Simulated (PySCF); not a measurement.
# C₅H₆O₄: a tour of settings

Which settings matter for C₅H₆O₄ (`C=C(C(=O)O)C(=O)OC`), and how do bad ones show?

Computed with PySCF 2.14.0, with density-fitted response routines of our own, on a single molecule, in the gas phase or a continuum. Atoms are numbered from 0 throughout.

## Step 1: The starting structure

15 atoms, charge 0, multiplicity 1; geometry from: GFN2-xTB.

Bonds of the start (Å): C0–C1 1.33, C1–C2 1.49, C2–O3 1.20, C2–O4 1.33, C1–C5 1.49, C5–O6 1.20, C5–O7 1.33, O7–C8 1.42, C0–H9 1.08, C0–H10 1.08, O4–H11 0.97, C8–H12 1.09, C8–H13 1.09, C8–H14 1.09.

## Step 2: NMR shieldings: PBE0/STO-3G

Job settings and geometry (Å):

```
{"job": {"kind": "nmr", "xc": "PBE0", "basis": "STO-3G", "pop": false, "scf": {"aux": "def2-universal-jkfit"}}, "charge": 0, "multiplicity": 1}
C     -1.348991    -0.270288     2.025393
C     -0.876189    -0.030620     0.804140
C     -1.810123     0.090246    -0.351048
O     -2.884529    -0.446483    -0.410355
O     -1.345801     0.895919    -1.307958
C      0.594631     0.121096     0.584041
O      1.359375     0.530753     1.418039
O      0.959062    -0.294311    -0.628599
C      2.345505    -0.212114    -0.925578
H     -2.406115    -0.389371     2.194741
H     -0.681550    -0.347556     2.867145
H     -1.977783     0.944778    -2.043012
H      2.919131    -0.827425    -0.229285
H      2.689669     0.820738    -0.846915
H      2.459293    -0.577373    -1.942455
```

Method: GIAO PBE0/STO-3G NMR shielding, non-relativistic, gas phase.

Run with:

```sh
$ OMP_NUM_THREADS=1 python probes_run.py task.json out
```

One launch serves the whole session: the jobs run in the order shown.

Output:

```text
final grid: 133104 points
cycle   1  E = -487.6042291899  dE =  2.231e+00  |g| = 1.038e+00  |ddm| = 5.409e+00
cycle   2  E = -486.8330355269  dE =  7.712e-01  |g| = 2.097e+00  |ddm| = 3.430e+00
cycle   3  E = -487.8887327288  dE = -1.056e+00  |g| = 4.938e-01  |ddm| = 2.542e+00
cycle   4  E = -487.9535869673  dE = -6.485e-02  |g| = 1.210e-01  |ddm| = 7.072e-01
cycle   5  E = -487.9575758075  dE = -3.989e-03  |g| = 2.394e-02  |ddm| = 1.530e-01
cycle   6  E = -487.9577545081  dE = -1.787e-04  |g| = 8.348e-03  |ddm| = 3.937e-02
cycle   7  E = -487.9577724716  dE = -1.796e-05  |g| = 3.151e-03  |ddm| = 1.237e-02
cycle   8  E = -487.9577752067  dE = -2.735e-06  |g| = 9.787e-04  |ddm| = 4.412e-03
cycle   9  E = -487.9577754748  dE = -2.681e-07  |g| = 2.925e-04  |ddm| = 1.478e-03
cycle  10  E = -487.9577755022  dE = -2.735e-08  |g| = 7.664e-05  |ddm| = 4.737e-04
cycle  11  E = -487.9577755043  dE = -2.160e-09  |g| = 2.355e-05  |ddm| = 1.397e-04
cycle  12  E = -487.9577755046  dE = -2.842e-10  |g| = 4.817e-06  |ddm| = 5.982e-05
converged SCF energy = -487.9577755046

GIAO shielding tensors (ppm)
atom      isotropic    diamagn.    paramagn.     s11        s22        s33       span
  0 C      123.751     253.083    -129.332     36.395    120.128    214.729    178.334
  1 C      124.944     254.190    -129.246     42.380    130.300    202.152    159.773
  2 C      120.340     257.487    -137.147     33.779    151.152    176.088    142.309
  3 O      -58.607     383.577    -442.184   -445.229   -143.101    412.510    857.739
  4 O      216.837     378.613    -161.776     77.545    283.515    289.451    211.906
  5 C      120.839     259.848    -139.009     36.040    148.269    178.209    142.169
  6 O      -67.091     386.279    -453.370   -471.987   -147.432    418.147    890.134
  7 O      241.469     380.754    -139.285     70.131    321.030    333.246    263.114
  8 C      187.339     245.895     -58.556    165.455    169.786    226.776     61.321
  9 H       26.466      30.346      -3.880     23.561     25.275     30.563      7.002
 10 H       26.505      31.192      -4.687     23.490     25.248     30.775      7.284
 11 H       26.795      29.891      -3.096     21.123     25.573     33.689     12.566
 12 H       29.911      29.719       0.191     25.973     27.697     36.062     10.089
 13 H       29.787      29.897      -0.110     26.266     27.432     35.662      9.396
 14 H       29.994      29.374       0.620     25.876     27.612     36.494     10.618
```

Wall time 4.4 s (1 thread of Arm Neoverse V2, shared host); peak memory 0.43 GiB.

The references, computed at this level on geometries of the same kind, shield at (ppm): ¹H TMS 33.02, ¹³C TMS 236.2, ¹⁷O H2O 343.5. Their shielding less the atom's gives the shift. The references are single molecules in the gas phase, so shifts against H2O, NH3, PH3, H3PO4 or CFCl3 are not on the usual liquid scales and can be off by tens of ppm. Atoms listed in one row are averaged.

| atoms | environment | σ (ppm) | δ (ppm) |
| --- | --- | --- | --- |
| C2 | carboxylic acid carbon | 120.3 | 115.8 |
| C5 | ester carbonyl carbon | 120.8 | 115.3 |
| C0 | β carbon of a C=C–C=O unit | 123.8 | 112.4 |
| C1 | α carbon of a C=C–C=O unit | 124.9 | 111.2 |
| C8 | methyl carbon bonded to O | 187.3 | 48.8 |
| H9 | hydrogen on a β carbon of a C=C–C=O unit | 26.47 | 6.55 |
| H10 | hydrogen on a β carbon of a C=C–C=O unit | 26.50 | 6.51 |
| H11 | hydrogen on an acid hydroxyl oxygen | 26.80 | 6.22 |
| H12, H13, H14 | hydrogen on a methyl carbon bonded to O | 29.90 | 3.12 |
| O6 | ester carbonyl oxygen | -67.1 | 410.6 |
| O3 | carbonyl oxygen | -58.6 | 402.1 |
| O4 | acid hydroxyl oxygen | 216.8 | 126.7 |
| O7 | ester alkoxy oxygen | 241.5 | 102.0 |

## Step 3: NMR shieldings: KT3/MINI

Same as in step 2 but for these lines:

```diff
@@ -1,2 +1,2 @@
-{"job": {"kind": "nmr", "xc": "PBE0", "basis": "STO-3G", "pop": false, "scf": {"aux": "def2-universal-jkfit"}}, "charge": 0, "multiplicity": 1}
+{"job": {"kind": "nmr", "xc": "KT3", "basis": "MINI", "pop": true, "scf": {"guess": "huckel"}}, "charge": 0, "multiplicity": 1}
 C     -1.348991    -0.270288     2.025393
```

With the program's defaults for keys left out, this is: GIAO KT3/MINI NMR shielding, non-relativistic, gas phase.

Output:

```text
final grid: 133104 points
cycle   1  E = -481.9979081326  dE =  1.235e+01  |g| = 6.139e+00  |ddm| = 1.456e+01
cycle   2  E = -478.9651835448  dE =  3.033e+00  |g| = 3.970e+00  |ddm| = 1.923e+01
cycle   3  E = -461.3206945050  dE =  1.764e+01  |g| = 5.950e+00  |ddm| = 2.517e+01
cycle   4  E = -494.6649370740  dE = -3.334e+01  |g| = 2.708e+00  |ddm| = 2.054e+01
cycle   5  E = -493.7500987774  dE =  9.148e-01  |g| = 2.937e+00  |ddm| = 6.120e+00
cycle   6  E = -497.3777298685  dE = -3.628e+00  |g| = 1.652e+00  |ddm| = 5.315e+00
cycle   7  E = -496.0983510303  dE =  1.279e+00  |g| = 1.929e+00  |ddm| = 4.400e+00
cycle   8  E = -498.1404254356  dE = -2.042e+00  |g| = 6.126e-01  |ddm| = 3.692e+00
cycle   9  E = -498.1380600429  dE =  2.365e-03  |g| = 5.133e-01  |ddm| = 1.292e+00
cycle  10  E = -498.2321576219  dE = -9.410e-02  |g| = 2.126e-01  |ddm| = 9.379e-01
cycle  11  E = -498.2381624078  dE = -6.005e-03  |g| = 1.573e-01  |ddm| = 4.989e-01
cycle  12  E = -498.2459977390  dE = -7.835e-03  |g| = 7.953e-02  |ddm| = 3.563e-01
cycle  13  E = -498.2479090134  dE = -1.911e-03  |g| = 1.108e-02  |ddm| = 1.227e-01
cycle  14  E = -498.2479407158  dE = -3.170e-05  |g| = 5.150e-03  |ddm| = 2.299e-02
cycle  15  E = -498.2479489671  dE = -8.251e-06  |g| = 1.219e-03  |ddm| = 8.820e-03
cycle  16  E = -498.2479493758  dE = -4.087e-07  |g| = 4.970e-04  |ddm| = 2.429e-03
cycle  17  E = -498.2479494591  dE = -8.325e-08  |g| = 7.065e-05  |ddm| = 9.249e-04
cycle  18  E = -498.2479494608  dE = -1.729e-09  |g| = 6.580e-06  |ddm| = 1.254e-04
cycle  19  E = -498.2479494608  dE = -1.080e-11  |g| = 3.468e-06  |ddm| = 1.579e-05
converged SCF energy = -498.2479494608

GIAO shielding tensors (ppm)
atom      isotropic    diamagn.    paramagn.     s11        s22        s33       span
  0 C      107.463     248.194    -140.731     40.893     87.690    193.807    152.914
  1 C      120.067     238.750    -118.683     44.357    127.928    187.917    143.560
  2 C      114.331     245.332    -131.000     42.474    141.753    158.767    116.293
  3 O     -123.697     385.212    -508.909   -495.559   -245.418    369.885    865.444
  4 O      143.800     374.939    -231.140    -18.246    218.705    230.940    249.186
  5 C      114.156     244.473    -130.317     44.422    136.730    161.316    116.894
  6 O     -133.355     385.071    -518.426   -536.838   -250.017    386.790    923.629
  7 O      183.803     373.644    -189.841    -30.573    269.855    312.127    342.701
  8 C      162.764     239.671     -76.908    140.977    147.897    199.416     58.439
  9 H       23.326      28.250      -4.924     20.418     22.093     27.467      7.049
 10 H       23.378      26.982      -3.605     20.345     22.071     27.717      7.372
 11 H       22.918      26.788      -3.870     17.066     21.326     30.362     13.296
 12 H       26.512      25.740       0.772     21.602     24.719     33.216     11.614
 13 H       26.394      25.055       1.339     21.808     24.485     32.888     11.080
 14 H       26.656      25.760       0.896     22.002     24.734     33.232     11.230
```

Run time: 9.9 s. Hardware: 1 thread of Arm Neoverse V2, shared host; peak memory 0.43 GiB.

Key values: δ C0 111.0, C5 104.3, C2 104.2, C1 98.4, H11 7.66, H9 7.25 ppm.

## Step 4: Shielding tensors: PBE0/cc-pVDZ in acetone

Same as in step 3 but for these lines:

```diff
@@ -1,2 +1,2 @@
-{"job": {"kind": "nmr", "xc": "KT3", "basis": "MINI", "pop": true, "scf": {"guess": "huckel"}}, "charge": 0, "multiplicity": 1}
+{"job": {"kind": "nmr", "xc": "PBE0", "basis": "cc-pVDZ", "solvent": "acetone", "pop": false}, "charge": 0, "multiplicity": 1}
 C     -1.348991    -0.270288     2.025393
```

Method: GIAO PBE0/cc-pVDZ NMR shielding, non-relativistic, IEF-PCM acetone.

Output:

```text
coarse grid: 13496 points
cycle   1  E = -494.2616755754  dE =  1.773e+00  |g| = 1.207e+00  |ddm| = 7.490e+00
cycle   2  E = -493.6809423461  dE =  5.807e-01  |g| = 2.129e+00  |ddm| = 4.033e+00
cycle   3  E = -494.5154983464  dE = -8.346e-01  |g| = 3.136e-01  |ddm| = 2.675e+00
cycle   4  E = -494.5333316442  dE = -1.783e-02  |g| = 9.880e-02  |ddm| = 4.692e-01
cycle   5  E = -494.5350124223  dE = -1.681e-03  |g| = 2.341e-02  |ddm| = 1.341e-01
cycle   6  E = -494.5351393134  dE = -1.269e-04  |g| = 6.045e-03  |ddm| = 4.518e-02
cycle   7  E = -494.5351457680  dE = -6.455e-06  |g| = 2.387e-03  |ddm| = 1.002e-02
final grid: 133104 points
cycle   8  E = -494.5412623184  dE = -9.312e-06  |g| = 1.427e-02  |ddm| = 5.980e-02
cycle   9  E = -494.5411983473  dE =  6.397e-05  |g| = 2.341e-02  |ddm| = 4.582e-02
cycle  10  E = -494.5413009031  dE = -1.026e-04  |g| = 2.479e-03  |ddm| = 2.862e-02
cycle  11  E = -494.5413021100  dE = -1.207e-06  |g| = 3.785e-04  |ddm| = 3.336e-03
cycle  12  E = -494.5413021370  dE = -2.699e-08  |g| = 9.794e-05  |ddm| = 6.270e-04
cycle  13  E = -494.5413021387  dE = -1.747e-09  |g| = 4.729e-05  |ddm| = 1.838e-04
cycle  14  E = -494.5413021391  dE = -4.043e-10  |g| = 1.461e-05  |ddm| = 7.063e-05
converged SCF energy = -494.5413021391

GIAO shielding tensors (ppm)
atom      isotropic    diamagn.    paramagn.     s11        s22        s33       span
  0 C       56.826     253.127    -196.301    -58.214     44.639    184.053    242.267
  1 C       60.274     257.939    -197.665    -36.112     77.428    139.506    175.618
  2 C       36.420     251.491    -215.072    -53.609     63.294     99.574    153.182
  3 O      -35.633     402.306    -437.939   -245.501   -158.581    297.182    542.684
  4 O      148.340     388.389    -240.049      1.998    196.227    246.796    244.798
  5 C       34.379     256.852    -222.473    -51.989     60.174     94.953    146.942
  6 O      -39.825     405.233    -445.058   -287.125   -163.468    331.119    618.244
  7 O      159.207     394.782    -235.576    -13.756    233.100    258.276    272.032
  8 C      147.764     243.364     -95.600    119.016    133.045    191.232     72.217
  9 H       24.650      29.322      -4.671     20.863     24.499     28.589      7.726
 10 H       24.684      31.103      -6.419     20.704     24.492     28.855      8.151
 11 H       25.082      29.314      -4.233     19.839     22.439     32.967     13.128
 12 H       27.783      28.871      -1.088     23.948     25.710     33.691      9.743
 13 H       27.716      29.216      -1.500     24.293     25.385     33.469      9.176
 14 H       27.804      28.809      -1.005     23.989     26.450     32.974      8.984
```

Wall time 15 s (1 thread of Arm Neoverse V2, shared host); peak memory 0.89 GiB.

Key values: σ C5 34.4, C2 36.4, C0 56.8, C1 60.3, H9 24.65, H10 24.68 ppm.

[end of part 1 of 2]
